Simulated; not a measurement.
# NbSeSO: the cost of one run

Computed with an electronic-structure code (DFT PBE+D3(BJ), scalar-relativistic, plane waves, PAW, unless a step's input says otherwise).

4 further runs of the same task are left out: 2 that didn't finish, 2 set aside as unsound or not needed.

**1. The starting structure**

Symmetry: P3m1, No. 156, trigonal system. The conventional cell has a = 3.562 Å, b = 3.562 Å, c = 32.000 Å, α = 90.00°, β = 90.00°, γ = 120.00°. Around Nb (site symmetry 3m) lie 3 Se at 2.65 Å and 3 S at 2.65 Å. Around S (site symmetry 3m) lie 3 Nb at 2.65 Å. Se (site symmetry 3m) is surrounded by 3 Nb at 2.65 Å.

Structure file:

```cif
data_structure
_symmetry_space_group_name_H-M 'P 1'
_symmetry_Int_Tables_number 1
_cell_length_a 3.5621
_cell_length_b 3.5621
_cell_length_c 32.0000
_cell_angle_alpha 90.000
_cell_angle_beta 90.000
_cell_angle_gamma 120.000
_cell_volume 351.64
loop_
_atom_site_label
_atom_site_type_symbol
_atom_site_fract_x
_atom_site_fract_y
_atom_site_fract_z
_atom_site_occupancy
Nb1 Nb 0.00000 0.00000 0.50000 1
S1 S 0.33333 0.66667 0.55225 1
Se1 Se 0.33333 0.66667 0.44775 1
```

**6. The grid**

Atoms count from 1 in the order of the input.

O is moved over the surface cell; relaxed at each place: the height of the adsorbate's atoms; substrate rigid; the origin of the map has the adsorbate above S2.

First coordinate, position of O4 along the first surface vector, from above S2: 6 values from 0.000 to 0.833, periodic. Second coordinate, position of O4 along the second surface vector, from above S2: 6 values from 0.000 to 0.833, periodic.

Relaxed at each point: the height of the adsorbate's atoms; substrate rigid. Points are written as (first, second).

The two vectors of the plane (Å): (3.377, 0.000, 0.000); (-1.689, 2.925, 0.000).

(The set-up runs are not shown.)

**7. The run at (0/6, 0/6) of the map's two axes**

File input.yaml:

```yaml
crystal:
  lattice:
    - [3.3773690776, 0.0, 0.0]
    - [-1.6886845388, 2.9248874192, 0.0]
    - [0.0, 0.0, 18.7427108773]
  atoms:
    - { symbol: Nb, position: [0.0, 0.0, 0.3059813539] }
    - { symbol: S, position: [0.3333333333, 0.6666666667, 0.3864281386] }
    - { symbol: Se, position: [0.3333333333, 0.6666666667, 0.2134162996] }
    - { symbol: O, position: [0.3333333333, 0.6666666667, 0.4781971475], spin: 2.0 }
basis:
  ecutwfc: 420
kpoints:
  mp_grid: { grid: [9, 9, 1] }
hamiltonian:
  xc: pbe
  dispersion: d3bj
scf:
  occupations: { method: gaussian, width: 0.1 }
output:
  forces: true
  eigenvalues: true
  populations: true
magnetization:
  spin_polarized: true
relax:
  adjacent_minimum: "off"
  f_tol: 0.025
  max_steps: 16
  constraints: [{ sites: [0, 1, 2] }, { sites: [3], fix: xy }]
efield:
  axis: 3
  dipole_correction: true
  ramp_width: 0.04
```

Started as:

```bash
> dft run input.yaml --threads 1 --pin off --max-ram 3072MiB --backend cpu --events-out ev --progress --plain --runs-dir out
```

**Question.** How long does this run take on 1 thread of Arm Neoverse V2, shared host, and how much memory does it need?

About 89 s, with a peak of 0.47 GiB.
